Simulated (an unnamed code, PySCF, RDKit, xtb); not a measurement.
# C3H2BF: from the formula to a structure, part 2 of 2

Given the formula C3H2BF and nothing else, which arrangement of the atoms is the most stable in the gas at 298.15 K, and what are its properties?

xtb, the unnamed code and PySCF; isolated molecules. Earlier steps stand in the parts before.

## (11) c869a at CCSD(T)/def2-SVP

input.yaml reads:

```yaml
basis:
  gaussian:
    orbitals: def2-SVP
crystal:
  periodic: [false, false, false]
  atoms:
    - {symbol: C, position_ang: [-0.848013, 0.614075, -1.282314]}
    - {symbol: C, position_ang: [-0.868011, 0.587266, -0.066983]}
    - {symbol: C, position_ang: [-0.889023, 0.553512, 1.349539]}
    - {symbol: B, position_ang: [-0.095857, -0.316909, 2.104772]}
    - {symbol: F, position_ang: [0.617494, -1.101099, 2.817839]}
    - {symbol: H, position_ang: [-0.834503, 0.642016, -2.355225]}
    - {symbol: H, position_ang: [-1.555632, 1.238432, 1.890003]}
correlation:
  method: ccsd_t
  frozen_orbitals: {C: 1, B: 1, F: 1, H: 0}
```

Started as:

```
$ dft run input.yaml --threads 1 --pin off --max-ram 2610MiB --events-out events.jsonl --progress --plain --runs-dir runs
```

The program printed (excerpt; [...] marks lines left out):

```text
Warning: RAYON_NUM_THREADS=1 ignored (pool sized by the plan → 1); use --threads N
Functional definition: HF
  name "HF"
[...]
811 factors; integrals over basis functions are off by at most 1.3e-3 eV
[...]
mean field -6493.46940823 eV, -238.6305993207 hartree, gradient 4.3e-6 eV, S^2 0.000000; 0 other end points of the search recorded, 0 dependent functions left out
5 core orbitals not correlated: weight in the atoms' cores, before any rotation towards them, 1.000 or more for the frozen orbitals, at most 0.000 for the correlated occupied ones
reference -6493.46940823 eV, -238.6305993207 hartree; 12, 12 occupied and 63, 63 virtual orbitals, 811 factors
second order -17.21466465 eV of doubles, -0.00000000 eV of singles
cycle   1  -17.26860736 eV  change   -5.4e-2 eV  update   1.1e-1
[...]
cycle  10  -17.89188749 eV  change    1.9e-5 eV  update   1.2e-5
perturbative correction -0.65464908 eV, -0.0240579099 hartree
Total energy: -6512.01594479 eV, -239.3121719682 hartree
```

Run time: 14 s. Hardware: 1 thread of AMD EPYC (Zen 3), shared host.

The reference is strongly spin-contaminated for c483at (⟨S²⟩ 2.37), so the correlated energies there are unreliable.

For c313a the log finds that unrestricted Hartree-Fock orbitals lie lower, a sign to watch the closed-shell reference there.

## (12) The ranking

Energies in kcal/mol from c313a; G adds the thermal terms to the CCSD(T)/def2-SVP + MP2/def2-TZVPP - MP2/def2-SVP energy. The columns left of the relaxed level are at the tight-binding geometries.

```csv
label,SMILES,spin,r2SCAN-D4/def2-SVP,PBE0-D3(BJ)/def2-SVP,HF/def2-SVP,MP2/def2-SVP,CCSD(T)/def2-SVP + MP2/def2-TZVPP - MP2/def2-SVP,G,share at equilibrium,T1
c313a,C=C=C=BF,singlet,0.0,0.0,0.0,0.0,0.0,0.0,98.6 %,0.017
c869a,C#CC=BF,singlet,11.9,8.5,1.2,2.7,3.6,2.5,1.4 %,0.015
c483at,C#C/[C+]=[BH-]\F,triplet,28.8,22.9,-11.6,37.6,26.5,21.9,< 0.1 %,0.034
```

Lowest found: c313a, `C=C=C=BF`, a singlet of point group C2v. Bond lengths: C1–C2 1.315 Å, C2–C3 1.285 Å, C3–B4 1.362 Å, B4–F5 1.285 Å, C1–H6 1.094 Å, C1–H7 1.094 Å. Angles: C1–C2–C3 180.0°, C2–C3–B4 180.0°, C3–B4–F5 180.0°, C2–C1–H6 120.7°, C2–C1–H7 120.7°, H6–C1–H7 118.6°.

```xyz
7

C    -1.0997    1.7692   -0.1664
C    -0.7537    0.6615    0.4514
C    -0.4155   -0.4214    1.0553
B    -0.0568   -1.5694    1.6954
F     0.2813   -2.6517    2.2989
H    -0.4039    2.2713   -0.8444
H    -2.0893    2.2085   -0.0133
```

## (13) Density, orbitals and dipole (PBE0/def2-TZVPD)

input.yaml reads:

```yaml
crystal:
  periodic: [false, false, false]
  atoms:
    - {symbol: C, position_ang: [-1.099655, 1.769211, -0.166356]}
    - {symbol: C, position_ang: [-0.753718, 0.661465, 0.451434]}
    - {symbol: C, position_ang: [-0.415497, -0.421373, 1.055281]}
    - {symbol: B, position_ang: [-0.056824, -1.569375, 1.695351]}
    - {symbol: F, position_ang: [0.281329, -2.651711, 2.298881]}
    - {symbol: H, position_ang: [-0.403922, 2.271255, -0.844439]}
    - {symbol: H, position_ang: [-2.089332, 2.208542, -0.013309]}
basis:
  gaussian:
    orbitals: def2-TZVPD
hamiltonian:
  xc: pbe0
output: {forces: true, orbitals: {seedname: orbitals}}
```

Started as:

```
$ dft run input.yaml --threads 1 --pin off --max-ram 2610MiB --events-out events.jsonl --progress --plain --runs-dir runs
```

The program printed (excerpt; [...] marks lines left out):

```text
Warning: RAYON_NUM_THREADS=1 ignored (pool sized by the plan → 1); use --threads N
Functional definition: PBE0
  name "PBE0"
[...]
986 factors; their error is unknown
[...]
mean field -6529.80232326 eV, -239.9658093207 hartree, gradient 5.5e-5 eV, S^2 0.000000; 0 other end points of the search recorded, 0 dependent functions left out
[...]
reference -6529.80235944 eV, -239.9658106502 hartree; 17, 17 occupied and 189, 189 virtual orbitals, 986 factors
Total energy: -6529.80235944 eV, -239.9658106502 hartree
Atom 0 at    -1.099655     1.769211    -0.166356 Å, force     0.040723    -0.130741     0.072971 eV/Å
Atom 1 at    -0.753718     0.661465     0.451434 Å, force     0.064602    -0.206526     0.115004 eV/Å
Atom 2 at    -0.415497    -0.421373     1.055281 Å, force    -0.057632     0.184818    -0.103131 eV/Å
Atom 3 at    -0.056824    -1.569375     1.695351 Å, force    -0.102000     0.326034    -0.181587 eV/Å
Atom 4 at     0.281329    -2.651711     2.298881 Å, force    -0.041760     0.133770    -0.074670 eV/Å
Atom 5 at    -0.403922     2.271255    -0.844439 Å, force    -0.212901    -0.163294     0.214317 eV/Å
Atom 6 at    -2.089332     2.208542    -0.013309 Å, force     0.308970    -0.144061    -0.042904 eV/Å
Dipole moment:     0.015644    -0.049989     0.027836 e Å
```

It took 16 s on 1 thread of AMD EPYC (Zen 3), shared host.

## (14) Frequencies after a tight-binding relaxation (GFN2-xTB)

start.xyz reads:

```xyz
7
c313a
C     -1.099655     1.769211    -0.166356
C     -0.753718     0.661465     0.451434
C     -0.415497    -0.421373     1.055281
B     -0.056824    -1.569375     1.695351
F      0.281329    -2.651711     2.298881
H     -0.403922     2.271255    -0.844439
H     -2.089332     2.208542    -0.013309
```

Started as:

```
$ xtb start.xyz --gfn 2 --ohess tight
```

The program printed (excerpt; [...] marks lines left out):

```text
* xtb version 6.7.1
[...]
          :  # basis functions                  22          :
[...]
          :  # electrons                        24          :
[...]
          :  Hamiltonian                  GFN2-xTB          :
[...]
          :  net charge                          0          :
          :  unpaired electrons                  0          :
[...]
   *** convergence criteria satisfied after 13 iterations ***
[...]
   *** GEOMETRY OPTIMIZATION CONVERGED AFTER 4 ITERATIONS ***
[...]
   *** convergence criteria satisfied after 3 iterations ***
[...]
         ::                     SUMMARY                     ::
         :::::::::::::::::::::::::::::::::::::::::::::::::::::
         :: total energy             -13.323099761951 Eh    ::
         :: gradient norm              0.000654315030 Eh/a0 ::
         :: HOMO-LUMO gap              2.043192204555 eV    ::
         ::.................................................::
         :: SCC energy               -13.562401412237 Eh    ::
         :: -> isotropic ES            0.035001090425 Eh    ::
         :: -> anisotropic ES          0.002639907507 Eh    ::
         :: -> anisotropic XC          0.005422726429 Eh    ::
         :: -> dispersion             -0.003018923113 Eh    ::
         :: repulsion energy           0.239301650286 Eh    ::
         :: add. restraining           0.000000000000 Eh    ::
         :: total charge               0.000000000000 e     ::
         :::::::::::::::::::::::::::::::::::::::::::::::::::::
[...]
        12        2.0000           -0.3463795              -9.4255 (HOMO)
        13                         -0.2712934              -7.3823 (LUMO)
[...]
     #   Z          covCN         q      C6AA      α(0)
     1   6 C        2.834    -0.133    31.395     9.182
     2   6 C        1.962     0.041    30.032     8.850
     3   6 C        1.889    -0.186    36.512     9.759
     4   5 B        1.630     0.359    34.598    12.396
     5   9 F        0.722    -0.210    11.349     3.978
     6   1 H        0.926     0.065     2.139     2.287
     7   1 H        0.926     0.065     2.139     2.287
[...]
          | TOTAL ENERGY              -13.323099761951 Eh   |
          | TOTAL ENTHALPY            -13.277874628638 Eh   |
          | TOTAL FREE ENERGY         -13.312258284662 Eh   |
          | GRADIENT NORM               0.000654135360 Eh/α |
[...]
```

## (15) Electronic excitations (TD-CAM-B3LYP/def2-SVPD)

An in-house driver calls PySCF's response routines at TD-CAM-B3LYP/def2-SVPD; it has no typed input.

The program printed:

```text
coarse grid: 6672 points
cycle   1  E = -239.7613955339  dE =  7.489e-01  |g| = 4.875e-01  |ddm| = 1.582e+01
cycle   2  E = -239.7575843866  dE =  3.811e-03  |g| = 5.389e-01  |ddm| = 2.561e+00
cycle   3  E = -239.8212528750  dE = -6.367e-02  |g| = 6.964e-02  |ddm| = 1.937e+00
cycle   4  E = -239.8222662958  dE = -1.013e-03  |g| = 4.310e-02  |ddm| = 1.952e-01
cycle   5  E = -239.8228437634  dE = -5.775e-04  |g| = 7.281e-03  |ddm| = 1.391e-01
cycle   6  E = -239.8228705082  dE = -2.674e-05  |g| = 4.289e-03  |ddm| = 2.105e-02
cycle   7  E = -239.8228793461  dE = -8.838e-06  |g| = 1.501e-03  |ddm| = 1.109e-02
final grid: 67184 points
cycle   8  E = -239.8662237436  dE = -2.899e-05  |g| = 3.105e-03  |ddm| = 1.159e-01
cycle   9  E = -239.8662219844  dE =  1.759e-06  |g| = 4.108e-03  |ddm| = 1.532e-02
cycle  10  E = -239.8662266916  dE = -4.707e-06  |g| = 3.627e-04  |ddm| = 5.947e-03
cycle  11  E = -239.8662267749  dE = -8.322e-08  |g| = 3.057e-04  |ddm| = 2.181e-03
cycle  12  E = -239.8662268080  dE = -3.312e-08  |g| = 7.666e-05  |ddm| = 5.732e-04
cycle  13  E = -239.8662268150  dE = -7.013e-09  |g| = 4.589e-05  |ddm| = 3.742e-04
cycle  14  E = -239.8662268163  dE = -1.260e-09  |g| = 1.424e-05  |ddm| = 1.690e-04
cycle  15  E = -239.8662268164  dE = -1.011e-10  |g| = 3.017e-06  |ddm| = 8.408e-05
converged SCF energy = -239.8662268164

Static polarisability (au): isotropic 60.227, principal 34.524 35.138 111.020

Singlet excitations
state   eV       nm        f      main configurations
  1   2.0892    593.5   0.00000   H->L 0.99
  2   4.5862    270.3   0.03346   H->L+2 0.55, H-1->L 0.43
  3   4.9821    248.9   0.01899   H->L+1 0.95
  4   5.7349    216.2   0.00000   H-2->L 0.86
  5   6.0753    204.1   0.00000   H-1->L+2 0.92
  6   6.1651    201.1   0.02335   H->L+3 0.94
  7   6.7893    182.6   1.54597   H-1->L 0.46, H->L+2 0.41
  8   7.2540    170.9   0.03485   H-1->L+1 0.95

Triplet excitations (Tamm-Dancoff, eV): 1.8638 3.1173 3.5097
```

The roots found:

```csv
excited state,energy (eV),strength
1,2.089,0.0000
2,4.586,0.0335
3,4.982,0.0190
4,5.735,0.0000
5,6.075,0.0000
6,6.165,0.0233
7,6.789,1.5460
8,7.254,0.0348
```

## (16) NMR shieldings (GIAO PBE0/pcSseg-1)

An in-house driver calls PySCF's response routines at GIAO PBE0/pcSseg-1; it has no typed input.

The program printed:

```text
coarse grid: 6672 points
cycle   1  E = -239.7499545867  dE =  7.102e-01  |g| = 5.152e-01  |ddm| = 2.898e+00
cycle   2  E = -239.6809155596  dE =  6.904e-02  |g| = 7.219e-01  |ddm| = 8.680e-01
cycle   3  E = -239.8030300593  dE = -1.221e-01  |g| = 1.672e-01  |ddm| = 5.977e-01
cycle   4  E = -239.8119621139  dE = -8.932e-03  |g| = 4.505e-02  |ddm| = 1.729e-01
cycle   5  E = -239.8124809987  dE = -5.189e-04  |g| = 1.242e-02  |ddm| = 3.331e-02
cycle   6  E = -239.8125182138  dE = -3.722e-05  |g| = 4.868e-03  |ddm| = 1.061e-02
cycle   7  E = -239.8125239135  dE = -5.700e-06  |g| = 1.348e-03  |ddm| = 4.691e-03
final grid: 67184 points
cycle   8  E = -239.8484619342  dE = -3.231e-05  |g| = 3.961e-03  |ddm| = 3.154e-02
cycle   9  E = -239.8484571324  dE =  4.802e-06  |g| = 5.580e-03  |ddm| = 6.068e-03
cycle  10  E = -239.8484649041  dE = -7.772e-06  |g| = 1.464e-03  |ddm| = 4.905e-03
cycle  11  E = -239.8484656579  dE = -7.538e-07  |g| = 3.036e-04  |ddm| = 1.500e-03
cycle  12  E = -239.8484656771  dE = -1.917e-08  |g| = 1.199e-04  |ddm| = 2.839e-04
cycle  13  E = -239.8484656809  dE = -3.831e-09  |g| = 1.855e-05  |ddm| = 1.094e-04
cycle  14  E = -239.8484656810  dE = -8.356e-11  |g| = 9.366e-06  |ddm| = 2.226e-05
converged SCF energy = -239.8484656810

GIAO shielding tensors (ppm)
atom      isotropic    diamagn.    paramagn.     s11        s22        s33       span
  0 C      140.205     264.778    -124.573     53.037    162.944    204.635    151.598
  1 C      -30.329     260.526    -290.855    -90.041    -53.426     52.481    142.522
  2 C      110.141     258.337    -148.196     60.104    133.233    137.086     76.983
  3 B       43.141     204.398    -161.257     40.165     41.767     47.491      7.327
  4 F      261.083     467.110    -206.027    200.265    228.675    354.310    154.045
  5 H       27.230      31.294      -4.064     24.796     26.539     30.354      5.558
  6 H       27.230      27.265      -0.035     24.796     26.537     30.355      5.559
```

Isotropic shieldings (absolute, not shifts):

| atoms | shielding (ppm) |
| --- | --- |
| C1 | 140.2 |
| C2 | -30.3 |
| C3 | 110.1 |
| B4 | 43.1 |
| F5 | 261.1 |
| H6 | 27.23 |
| H7 | 27.23 |

## (17) The cation at the same geometry (PBE0/def2-TZVPD)

input.yaml reads:

```yaml
crystal:
  periodic: [false, false, false]
  atoms:
    - symbol: C
      position_ang: [-1.099655, 1.769211, -0.166356]
    - symbol: C
      position_ang: [-0.753718, 0.661465, 0.451434]
    - symbol: C
      position_ang: [-0.415497, -0.421373, 1.055281]
    - symbol: B
      position_ang: [-0.056824, -1.569375, 1.695351]
    - symbol: F
      position_ang: [0.281329, -2.651711, 2.298881]
    - symbol: H
      position_ang: [-0.403922, 2.271255, -0.844439]
    - symbol: H
      position_ang: [-2.089332, 2.208542, -0.013309]
basis:
  gaussian:
    orbitals: def2-TZVPD
total_charge: 1
hamiltonian:
  xc: pbe0
magnetization:
  spin_polarized: true
  initial_magnetization: 1
```

Started as:

```
$ dft run input.yaml --threads 1 --pin off --max-ram 2610MiB --events-out events.jsonl --progress --plain --runs-dir runs
```

The program printed:

```text
Warning: RAYON_NUM_THREADS=1 ignored (pool sized by the plan → 1); use --threads N
Functional definition: PBE0
  name "PBE0"
  parameter a = 0.25
  parameter kappa = 0.804
  parameter beta = 0.06672455060314922
  exchange = (1 - a)*pbe_x(kappa = kappa, mu = beta*pi^2/3) + a*exact_x
  correlation = pbe_c(beta = beta)
986 factors; their error is unknown
mean field evaluation 1: about -6512.1566 eV, gradient 5.1e1 eV
mean field evaluation 2: about -6505.4905 eV, gradient 6.8e1 eV
mean field evaluation 4: about -6521.3956 eV, gradient 7.1e0 eV
mean field evaluation 8: about -6521.6561 eV, gradient 2.6e-1 eV
mean field evaluation 16: about -6521.6675 eV, gradient 4.2e-3 eV
mean field -6521.66746501 eV, -239.6668587943 hartree, gradient 1.5e-5 eV, S^2 0.780235; 0 other end points of the search recorded, 0 dependent functions left out
reference -6521.66749922 eV, -239.6668600512 hartree; 17, 16 occupied and 189, 190 virtual orbitals, 986 factors
Total energy: -6521.66749922 eV, -239.6668600512 hartree
```

Wall time 30 s (1 thread of AMD EPYC (Zen 3), shared host); peak memory 0.47 GiB.

Difference from the parent: 8.13 eV.

## (18) The anion at the same geometry (PBE0/def2-TZVPD)

input.yaml reads:

```yaml
crystal:
  periodic: [false, false, false]
  atoms:
    - {symbol: C, position_ang: [-1.099655, 1.769211, -0.166356]}
    - {symbol: C, position_ang: [-0.753718, 0.661465, 0.451434]}
    - {symbol: C, position_ang: [-0.415497, -0.421373, 1.055281]}
    - {symbol: B, position_ang: [-0.056824, -1.569375, 1.695351]}
    - {symbol: F, position_ang: [0.281329, -2.651711, 2.298881]}
    - {symbol: H, position_ang: [-0.403922, 2.271255, -0.844439]}
    - {symbol: H, position_ang: [-2.089332, 2.208542, -0.013309]}
basis:
  gaussian:
    orbitals: def2-TZVPD
total_charge: -1
magnetization:
  spin_polarized: true
  initial_magnetization: 1
hamiltonian:
  xc: {name: PBE0}
scf:
  lower_state_search: "off"
```

Started as:

```
$ dft run input.yaml --threads 1 --pin off --max-ram 2610MiB --events-out events.jsonl --progress --plain --runs-dir runs
```

The program printed (excerpt; [...] marks lines left out):

```text
Warning: RAYON_NUM_THREADS=1 ignored (pool sized by the plan → 1); use --threads N
Functional definition: PBE0
  name "PBE0"
[...]
986 factors; their error is unknown
[...]
mean field -6530.06197564 eV, -239.9753513697 hartree, gradient 7.0e-6 eV, S^2 0.771229; 0 other end points of the search recorded, 0 dependent functions left out
reference -6530.06201453 eV, -239.9753527989 hartree; 18, 17 occupied and 188, 189 virtual orbitals, 986 factors
Total energy: -6530.06201453 eV, -239.9753527989 hartree
Checks for a lower state left out: stability, starts, cluster_reference, orbital_swaps, neighbouring_geometries, increment
```

Wall time 17 s (1 thread of AMD EPYC (Zen 3), shared host); peak memory 0.47 GiB.

Parent less the species with the added electron: 0.26 eV.

## (19) The triplet at the same geometry (PBE0/def2-TZVPD)

input.yaml reads:

```yaml
crystal:
  periodic: [false, false, false]
  atoms:
    - symbol: C
      position_ang: [-1.099655, 1.769211, -0.166356]
    - symbol: C
      position_ang: [-0.753718, 0.661465, 0.451434]
    - symbol: C
      position_ang: [-0.415497, -0.421373, 1.055281]
    - symbol: B
      position_ang: [-0.056824, -1.569375, 1.695351]
    - symbol: F
      position_ang: [0.281329, -2.651711, 2.298881]
    - symbol: H
      position_ang: [-0.403922, 2.271255, -0.844439]
    - symbol: H
      position_ang: [-2.089332, 2.208542, -0.013309]
basis:
  gaussian:
    orbitals: def2-TZVPD
magnetization:
  spin_polarized: true
  initial_magnetization: 2
hamiltonian:
  xc: pbe0
```

Started as:

```
$ dft run input.yaml --threads 1 --pin off --max-ram 2610MiB --events-out events.jsonl --progress --plain --runs-dir runs
```

The program printed:

```text
Warning: RAYON_NUM_THREADS=1 ignored (pool sized by the plan → 1); use --threads N
Functional definition: PBE0
  name "PBE0"
  parameter a = 0.25
  parameter kappa = 0.804
  parameter beta = 0.06672455060314922
  exchange = (1 - a)*pbe_x(kappa = kappa, mu = beta*pi^2/3) + a*exact_x
  correlation = pbe_c(beta = beta)
986 factors; their error is unknown
mean field evaluation 1: about -6520.7552 eV, gradient 3.8e1 eV
mean field evaluation 2: about -6510.5866 eV, gradient 5.6e1 eV
mean field evaluation 4: about -6527.8480 eV, gradient 5.8e0 eV
mean field evaluation 8: about -6528.0280 eV, gradient 1.5e-1 eV
mean field evaluation 16: about -6528.0422 eV, gradient 8.7e-4 eV
mean field -6528.04221354 eV, -239.9011264816 hartree, gradient 6.2e-5 eV, S^2 2.031746; 2 other end points of the search recorded, 0 dependent functions left out
reference -6528.04225261 eV, -239.9011279175 hartree; 18, 16 occupied and 188, 190 virtual orbitals, 986 factors
Total energy: -6528.04225261 eV, -239.9011279175 hartree
```

Run time: 33 s. Hardware: 1 thread of AMD EPYC (Zen 3), shared host; peak memory 0.47 GiB.

It lies 1.76 eV above the singlet.

## (20) Stability of the closed-shell solution (PBE0/def2-SVP)

input.xyz reads:

```xyz
7
C3H2BF
C     -1.099655     1.769211    -0.166356
C     -0.753718     0.661465     0.451434
C     -0.415497    -0.421373     1.055281
B     -0.056824    -1.569375     1.695351
F      0.281329    -2.651711     2.298881
H     -0.403922     2.271255    -0.844439
H     -2.089332     2.208542    -0.013309
```

job.py reads:

```python
# C=C=C=BF
from pyscf import gto, dft

molecule = gto.M(
    atom='input.xyz',
    verbose=3,
    max_memory=1860,
    basis='def2-svp',
    charge=0,
)

mf = dft.RKS(molecule)
mf.xc = 'pbe0'
mf = mf.density_fit(auxbasis='def2-universal-jkfit')
mf.max_cycle = 100
mf.grids.level = 3
mf.kernel()
if not mf.converged:
    mf = mf.newton().run(mf.mo_coeff, mf.mo_occ)

energy = mf.e_tot
print('Final energy', energy)
mo_i, mo_e, stable_i, stable_e = mf.stability(internal=True, external=True, return_status=True)
print('stable: internal', stable_i, 'external', stable_e)
```

Started as:

```
$ OMP_NUM_THREADS=1 python job.py
```

The program printed:

```text
converged SCF energy = -239.692342339791
Final energy -239.69234233979066
<class 'pyscf.df.df_jk.DFRKS'> wavefunction is stable in the internal stability analysis
<class 'pyscf.df.df_jk.DFRKS'> wavefunction is stable in the real -> complex stability analysis
<class 'pyscf.df.df_jk.DFRKS'> wavefunction is stable in the RHF/RKS -> UHF/UKS stability analysis
stable: internal True external True
```

## (21) What came out

The summary covers parts 1 to 2.

| quantity | value |
| --- | --- |
| lowest structure found | C=C=C=BF, singlet, C2v |
| next finalist | C#CC=BF, singlet, 2.5 kcal/mol higher in G |
| share at equilibrium, among the finalists | 98.6 % |
| funnel | 164 starts, 106 minima at GFN2-xTB, 8 screening runs, 3 relaxed, 3 ranked |
| harmonic wavenumbers, lowest and highest (PBE0-D3(BJ)/def2-SVP) | 130 and 3266 cm⁻¹ |
| rotational constants, same geometry | 9.461, 0.06193, 0.06153 cm⁻¹ |
| dipole moment (PBE0/def2-TZVPD) | 0.28 D |
| HOMO energy (PBE0/def2-TZVPD) | -6.09 eV |
| LUMO energy (PBE0/def2-TZVPD) | -2.13 eV |
| HOMO–LUMO gap (PBE0/def2-TZVPD) | 3.96 eV |
| lowest excitation (TD-CAM-B3LYP/def2-SVPD) | 2.09 eV (f = 0.000) |
| strongest of the states computed, same level | 6.79 eV (f = 1.546) |
| lowest triplet excitation, same level, Tamm-Dancoff | 1.86 eV |
| vertical ionisation energy | 8.13 eV |
| vertical electron affinity | 0.26 eV |
| vertical triplet less singlet | +1.76 eV |

In words: The search ends on `C=C=C=BF`. The margin, 2.5 kcal/mol, is modest. r2SCAN-D4/def2-SVP, PBE0-D3(BJ)/def2-SVP and MP2/def2-SVP already put its bonding pattern lowest among the structures in one piece; HF/def2-SVP favours the triplet C#C/[C+]=[BH-]\F. The search is not exhaustive (a finite list of starts, one conformer a finalist), so a lower isomer can't be ruled out. Patterns outside the rules of the enumeration were met only by chance.
